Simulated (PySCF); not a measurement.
# C₆H₁₀OSi: runs on many settings, part 3 of 3

PySCF 2.14.0. Atoms count from 0. The steps go on from the part before.

## Step 6: J couplings: PBE0/STO-3G

Job settings and geometry (Å):

```
{"job": {"kind": "j", "xc": "PBE0", "basis": "STO-3G"}, "charge": 0, "multiplicity": 1}
C      3.544244    -0.585025     0.272962
C      2.190100    -0.290560    -0.144254
C      1.072250    -0.050122    -0.505041
C     -0.290940     0.253028    -0.889546
C     -1.134395    -1.025188    -1.043782
O     -2.498536    -0.687921    -1.008388
Si    -2.840155     0.699280    -0.211662
C     -1.017860     1.130729     0.141755
H      3.949959     0.251937     0.841034
H      4.175401    -0.758497    -0.598388
H      3.554574    -1.476077     0.900422
H     -0.287094     0.773849    -1.854552
H     -0.915172    -1.719263    -0.224043
H     -0.930721    -1.531238    -1.991495
H     -3.509705     1.605435    -1.138786
H     -3.603416     0.415411     0.999333
H     -0.729677     0.825331     1.149005
H     -0.737616     2.175210     0.029007
```

Method: PBE0/STO-3G indirect spin-spin coupling, non-relativistic, gas phase.

The log of the run:

```text
coarse grid: 15432 points
cycle   1  E = -591.6051144913  dE =  1.180e+00  |g| = 5.451e-01  |ddm| = 5.522e+00
cycle   2  E = -591.5838714529  dE =  2.124e-02  |g| = 6.596e-01  |ddm| = 1.734e+00
cycle   3  E = -591.7104105877  dE = -1.265e-01  |g| = 5.943e-02  |ddm| = 9.474e-01
cycle   4  E = -591.7105357278  dE = -1.251e-04  |g| = 5.990e-02  |ddm| = 1.256e-01
cycle   5  E = -591.7114362873  dE = -9.006e-04  |g| = 1.501e-02  |ddm| = 6.989e-02
cycle   6  E = -591.7115015086  dE = -6.522e-05  |g| = 2.455e-03  |ddm| = 2.063e-02
cycle   7  E = -591.7115034532  dE = -1.945e-06  |g| = 2.407e-04  |ddm| = 3.625e-03
final grid: 144104 points
cycle   8  E = -591.6670438295  dE = -6.988e-06  |g| = 5.364e-03  |ddm| = 1.684e-02
cycle   9  E = -591.6670433292  dE =  5.003e-07  |g| = 5.547e-03  |ddm| = 1.441e-02
cycle  10  E = -591.6670522907  dE = -8.961e-06  |g| = 9.421e-04  |ddm| = 7.662e-03
cycle  11  E = -591.6670525208  dE = -2.301e-07  |g| = 2.001e-04  |ddm| = 1.077e-03
cycle  12  E = -591.6670525322  dE = -1.138e-08  |g| = 2.151e-05  |ddm| = 2.512e-04
cycle  13  E = -591.6670525323  dE = -1.555e-10  |g| = 4.254e-06  |ddm| = 4.002e-05
converged SCF energy = -591.6670525323

Indirect spin-spin couplings (Hz)
  i      j    bonds     total        FC       PSO       DSO        SD
  0 C    1 C    1     48.836    49.971    -1.339     0.204         -
  0 C    2 C    2      3.153     3.381    -0.102    -0.127         -
  0 C    3 C    3      0.955     1.024    -0.019    -0.050         -
  0 C    4 C    4     -0.559    -0.536    -0.001    -0.022         -
  0 C    7 C    4     -0.547    -0.513    -0.008    -0.026         -
  0 C    8 H    1    106.719   106.011     0.043     0.664         -
  0 C    9 H    1    106.870   106.165     0.042     0.663         -
  0 C   10 H    1    106.622   105.913     0.043     0.665         -
  0 C   11 H    4     -1.508    -1.295    -0.013    -0.200         -
  0 C   14 H    6     -0.150    -0.011     0.010    -0.149         -
  0 C   15 H    6     -0.153    -0.042     0.005    -0.117         -
  1 C    2 C    1    126.007   118.409     7.371     0.228         -
  1 C    3 C    2      3.004     3.197    -0.104    -0.088         -
  1 C    4 C    3      2.225     2.271    -0.022    -0.024         -
  1 C    5 O    4      0.190     0.145     0.017     0.028         -
  1 C    6 Si   4     -0.253    -0.282     0.007     0.040    -0.019
  1 C    7 C    3      1.913     2.002    -0.059    -0.031         -
  1 C    8 H    2    -10.957   -10.829     0.021    -0.149         -
  1 C    9 H    2    -11.150   -11.018     0.021    -0.153         -
  1 C   10 H    2    -11.052   -10.926     0.020    -0.147         -
  1 C   11 H    3      5.345     5.476     0.193    -0.324         -
  1 C   12 H    4     -0.360    -0.231    -0.147     0.019         -
  1 C   13 H    4     -0.380    -0.211    -0.046    -0.122         -
  1 C   14 H    5     -0.151     0.034     0.032    -0.217         -
  1 C   16 H    4     -0.243    -0.106    -0.165     0.028         -
  1 C   17 H    4     -0.438    -0.261    -0.052    -0.125         -
  2 C    3 C    1     48.740    49.849    -1.424     0.314         -
  2 C    4 C    2     -2.780    -2.882     0.028     0.074         -
  2 C    5 O    3      0.336     0.324    -0.008     0.021         -
  2 C    6 Si   3     -2.865    -2.846    -0.051     0.033    -0.001
  2 C    7 C    2     -3.843    -3.886    -0.014     0.057         -
  2 C    8 H    3      5.921     6.117     0.174    -0.370         -
  2 C    9 H    3      5.729     5.924     0.169    -0.365         -
  2 C   10 H    3      5.845     6.037     0.176    -0.368         -
  2 C   11 H    2     -9.775    -9.825    -0.015     0.065         -
  2 C   12 H    3      1.851     1.469     0.088     0.295         -
  2 C   13 H    3      0.625     0.469     0.099     0.057         -
  2 C   14 H    4     -0.301    -0.158     0.086    -0.229         -
  2 C   16 H    3      3.165     2.792     0.078     0.295         -
  2 C   17 H    3      0.724     0.608     0.084     0.033         -
  3 C    4 C    1     24.021    24.378    -0.661     0.304         -
  3 C    5 O    2      0.988     0.787     0.238    -0.037         -
  3 C    6 Si   2      0.961     0.805     0.171    -0.030     0.015
  3 C    7 C    1     26.517    26.984    -0.750     0.284         -
  3 C    8 H    4     -1.513    -1.334    -0.020    -0.159         -
  3 C    9 H    4     -1.583    -1.404    -0.019    -0.159         -
  3 C   10 H    4     -1.560    -1.376    -0.020    -0.163         -
  3 C   11 H    1    109.254   108.042    -0.115     1.328         -
  3 C   12 H    2     -2.686    -2.732    -0.038     0.084         -
  3 C   13 H    2     -2.370    -2.405    -0.001     0.036         -
  3 C   14 H    3      0.167     0.276     0.026    -0.135         -
  3 C   15 H    3      0.830     1.121     0.059    -0.350         -
  3 C   16 H    2     -4.445    -4.470    -0.054     0.078         -
  3 C   17 H    2     -3.860    -3.897     0.001     0.036         -
  4 C    5 O    1     16.987    15.671     1.507    -0.191         -
  4 C    6 Si   2      1.456     1.056     0.374     0.020     0.005
  4 C    7 C    2      0.086     0.132    -0.104     0.057         -
  4 C    8 H    5      1.077     1.184     0.033    -0.140         -
  4 C    9 H    5      0.253     0.308     0.021    -0.076         -
  4 C   10 H    5      1.374     1.390     0.005    -0.021         -
  4 C   11 H    2     -5.101    -5.150    -0.059     0.108         -
  4 C   12 H    1    111.039   110.117    -0.335     1.257         -
  4 C   13 H    1    115.184   114.284    -0.301     1.201         -
  4 C   14 H    3      1.636     2.059    -0.025    -0.399         -
  4 C   15 H    3      1.261     1.645    -0.035    -0.348         -
  4 C   16 H    3      0.121     0.142    -0.036     0.015         -
  4 C   17 H    3      3.637     3.932     0.088    -0.383         -
  5 O    6 Si   1    -25.507   -19.564    -6.631     0.078     0.609
  5 O    7 C    2      0.625     0.426     0.214    -0.015         -
  5 O   11 H    3      0.124     0.121     0.029    -0.026         -
  5 O   12 H    2     -2.870    -2.557    -0.292    -0.020         -
  5 O   13 H    2     -7.777    -7.420    -0.345    -0.012         -
  5 O   14 H    2     -8.661    -8.608    -0.160     0.107         -
  5 O   15 H    2     -6.022    -5.969    -0.182     0.129         -
  5 O   16 H    3      0.189     0.095     0.002     0.091         -
  5 O   17 H    3      0.165    -0.033    -0.016     0.214         -
  6 Si   7 C    1    -33.450   -33.768     1.626    -0.115    -1.194
  6 Si  11 H    3      0.020    -0.198     0.132     0.017     0.068
  6 Si  12 H    3      0.499    -0.008     0.279     0.175     0.053
  6 Si  13 H    3     -5.202    -5.601     0.083     0.379    -0.063
  6 Si  14 H    1   -186.096  -186.470     0.995    -0.388    -0.233
  6 Si  15 H    1   -185.236  -185.613     0.994    -0.383    -0.234
  6 Si  16 H    2      5.194     4.921     0.206     0.036     0.030
  6 Si  17 H    2      3.025     3.020     0.117     0.089    -0.201
  7 C    8 H    5      1.006     1.059    -0.018    -0.036         -
  7 C    9 H    5      1.207     1.343     0.017    -0.152         -
  7 C   10 H    5      0.226     0.322    -0.001    -0.095         -
  7 C   11 H    2     -4.481    -4.459    -0.071     0.049         -
  7 C   12 H    3      0.377     0.359     0.002     0.017         -
  7 C   13 H    3      2.657     2.958     0.104    -0.406         -
  7 C   14 H    2      3.377     3.579     0.005    -0.208         -
  7 C   15 H    2      4.717     4.902    -0.003    -0.182         -
  7 C   16 H    1    104.115   103.318    -0.291     1.087         -
  7 C   17 H    1    107.880   107.155    -0.316     1.040         -
  8 H    9 H    2    -15.892   -13.858     0.714    -2.748         -
  8 H   10 H    2    -15.864   -13.832     0.714    -2.746         -
  8 H   11 H    5      0.166     0.770     0.066    -0.670         -
  8 H   12 H    6     -0.521    -0.135     0.071    -0.457         -
  8 H   13 H    6     -0.686    -0.112     0.124    -0.698         -
  8 H   14 H    7     -0.418     0.007     0.064    -0.489         -
  8 H   15 H    7     -0.187     0.146     0.049    -0.383         -
  8 H   17 H    6     -0.224    -0.146    -0.049    -0.029         -
  9 H   10 H    2    -15.858   -13.820     0.715    -2.752         -
  9 H   11 H    5      2.676     3.099    -0.002    -0.420         -
  9 H   12 H    6     -0.356    -0.064     0.039    -0.330         -
  9 H   13 H    6     -0.226    -0.058    -0.006    -0.162         -
  9 H   14 H    7     -0.409     0.040     0.075    -0.525         -
  9 H   15 H    7     -0.403     0.073     0.087    -0.563         -
  9 H   16 H    6     -0.696    -0.192     0.104    -0.608         -
  9 H   17 H    6     -0.596    -0.143     0.080    -0.533         -
 10 H   11 H    5      2.328     3.132     0.140    -0.945         -
 10 H   13 H    6     -0.344    -0.100     0.010    -0.254         -
 10 H   14 H    7     -0.503     0.009     0.079    -0.591         -
 10 H   15 H    7     -0.259     0.020     0.034    -0.313         -
 10 H   17 H    6     -0.563    -0.065     0.086    -0.584         -
 11 H   12 H    3      8.350    10.167     0.580    -2.397         -
 11 H   13 H    3      5.132     4.696    -0.122     0.558         -
 11 H   14 H    4      0.152    -0.065    -0.101     0.318         -
 11 H   15 H    4     -1.791    -0.156     0.241    -1.876         -
 11 H   16 H    3      8.881    10.696     0.559    -2.373         -
 11 H   17 H    3      5.189     4.780    -0.126     0.535         -
 12 H   13 H    2     -9.554    -8.368     0.400    -1.585         -
 12 H   14 H    4     -0.241     1.594     0.242    -2.078         -
 12 H   15 H    4     -0.501    -0.117    -0.028    -0.356         -
 12 H   16 H    4      0.617    -0.050    -0.188     0.856         -
 12 H   17 H    4     -1.758    -0.439     0.395    -1.715         -
 13 H   14 H    4     -1.989    -0.914     0.128    -1.203         -
 13 H   15 H    4     -0.352     1.292     0.233    -1.877         -
 13 H   16 H    4     -1.690    -0.357     0.404    -1.736         -
 13 H   17 H    4     -1.051     0.263     0.410    -1.723         -
 14 H   15 H    2     33.983    36.139     0.071    -2.227         -
 14 H   16 H    3      3.101     5.002     0.216    -2.118         -
 14 H   17 H    3      0.284     0.406    -0.053    -0.069         -
 15 H   16 H    3      1.420     1.220    -0.130     0.329         -
 15 H   17 H    3     -0.204     1.080     0.148    -1.433         -
 16 H   17 H    2    -13.789   -12.580     0.481    -1.690         -
```

It took 7.8 s on 1 thread of Arm Neoverse V1, shared host; peak memory 0.56 GiB.

The basis is not made for couplings: without tight functions at the nuclei these values are rough.

Beyond four bonds or across contacts, the largest of 1 Hz or more: H9–H11 2.7 Hz, H10–H11 2.3 Hz, C4–H10 1.4 Hz, C7–H9 1.2 Hz.

A choice of the couplings up to four bonds, sorted by the number of bonds, with means over like pairs; isotopes 13C, 1H, 17O, 29Si:

```csv
pair,bonds,J (Hz),Fermi contact (Hz),dihedral (°)
Si6–H14,1,-186.1,-186.5,–
Si6–H15,1,-185.2,-185.6,–
C1–C2,1,126.0,118.4,–
C4–H13,1,115.2,114.3,–
C4–H12,1,111.0,110.1,–
C3–H11,1,109.3,108.0,–
C7–H17,1,107.9,107.2,–
C0–H8,1,106.7,106.0,–
C7–H16,1,104.1,103.3,–
H14–H15,2,34.0,36.1,–
H8–H9,2,-15.9,-13.8,–
H16–H17,2,-13.8,-12.6,–
C1–H8,2,-11.1,-10.9,–
C2–H11,2,-9.8,-9.8,–
H12–H13,2,-9.6,-8.4,–
O5–H14,2,-8.7,-8.6,–
O5–H13,2,-7.8,-7.4,–
O5–H15,2,-6.0,-6.0,–
H11–H16,3,8.9,10.7,-160
H11–H12,3,8.3,10.2,163
C2–H8,3,5.8,6.0,–
C1–H11,3,5.3,5.5,–
Si6–H13,3,-5.2,-5.6,-147
H11–H17,3,5.2,4.8,-41
H11–H13,3,5.1,4.7,42
C4–H17,3,3.6,3.9,-157
C2–H16,3,3.2,2.8,-38
H13–H14,4,-2.0,-0.9,–
H11–H15,4,-1.8,-0.2,–
H12–H17,4,-1.8,-0.4,–
H13–H16,4,-1.7,-0.4,–
C3–H8,4,-1.6,-1.4,–
C0–H11,4,-1.5,-1.3,–
H13–H17,4,-1.1,0.3,–
```

The spin-dipole term was solved for some atoms only; pairs without it lack that part.

The response was solved for the nuclei of C, H, Si alone, so couplings that need other nuclei can be missing.

Quadrupole couplings from the field gradients of the same density:

```csv
atom,isotope,eQq/h (MHz),η
O5,17O,-13.3,0.74
```

Shifts (PBE0/pcSseg-1, scaled to CDCl3 for protons on carbon, raw for the others) and these couplings together give the proton spectrum at 300 MHz below.

1H NMR δ 5.08 (m, 1H), 4.97 (m, 1H), 4.32 (m, 1H), 3.57 (m, 1H), 2.68 (m, 1H), 1.98 (d, J = 1.7 Hz, 3H), 1.42 (m, 1H), 1.24 (m, 1H).

## Step 7: Comparing the runs: NMR shifts

Shifts (ppm) of some atoms, chosen among heavy atoms and hydrogens apart, with basis size and wall time:

```csv
run,C2,C1,C4,H15,H14,O5,Si6,functions,time
PBE0/pcSseg-1,86.1,85.1,77.3,5.08,4.97,33.1,0.5,193,28 s
BHandHLYP/STO-3G,67.8,68.0,61.5,2.42,2.44,-89.8,-18.0,54,6.2 s
```

## Step 8: Results

The summary covers parts 1 to 3.

| quantity | value |
| --- | --- |
| 13C shifts against TMS (PBE0/pcSseg-1) | 86.1, 85.1, 77.3, 32.0, 21.9, 4.8 ppm |
| 1H shifts against TMS (PBE0/pcSseg-1, means over atoms taken as alike) | 5.08, 4.97, 4.47, 3.68, 2.73, 1.99, 1.39, 1.20 ppm |
| 17O shifts against H2O (PBE0/pcSseg-1) | 33.1 ppm |
| 29Si shifts against TMS (PBE0/pcSseg-1) | 0.5 ppm |
| lowest singlet (PBE0/def2-SVPD) | 6.48 eV (191 nm), f = 0.005 |
| brightest single state of those computed | state 4, 6.77 eV, f = 0.050 |
| lowest triplet | 5.41 eV |
| largest coupling of the table (PBE0/STO-3G) | 1J(Si,H) Si6–H14, -186.1 Hz |
| range of the shift of O5 | -89.8 to 33.1 ppm |
| property runs in this session | 5, of which 0 failed and 3 gave unsound results |

In words: A minimal basis gives no usable values, so read them as a test of settings alone. At PBE0/pcSseg-1: The largest span, 273 ppm, is at C2, where the paramagnetic term is -157 ppm. The lowest singlet, at 6.48 eV, is HOMO→LUMO+1 0.46, HOMO−1→LUMO 0.10 and is weak; of the 6 states computed, the strongest absorption comes from state 4 at 6.77 eV. The lowest triplet lies 1.06 eV below the lowest singlet (triplets in Tamm-Dancoff, singlets in full TDDFT). The basis of PBE0/STO-3G has no polarisation functions, so its couplings are far from converged. Of the pairs tabulated at PBE0/STO-3G, Si6–H14 couples most strongly (-186.1 Hz; Fermi contact -186.5 Hz). Couplings across rotatable bonds belong to this one conformer; where others are populated, the observed values are averages. Across the 2 runs the shift of O5 moves most, between -89.8 (BHandHLYP/STO-3G) and 33.1 ppm (PBE0/pcSseg-1). A minimal basis is unusable for shieldings, so that end is no result. Couplings from bases without tight functions are rough.
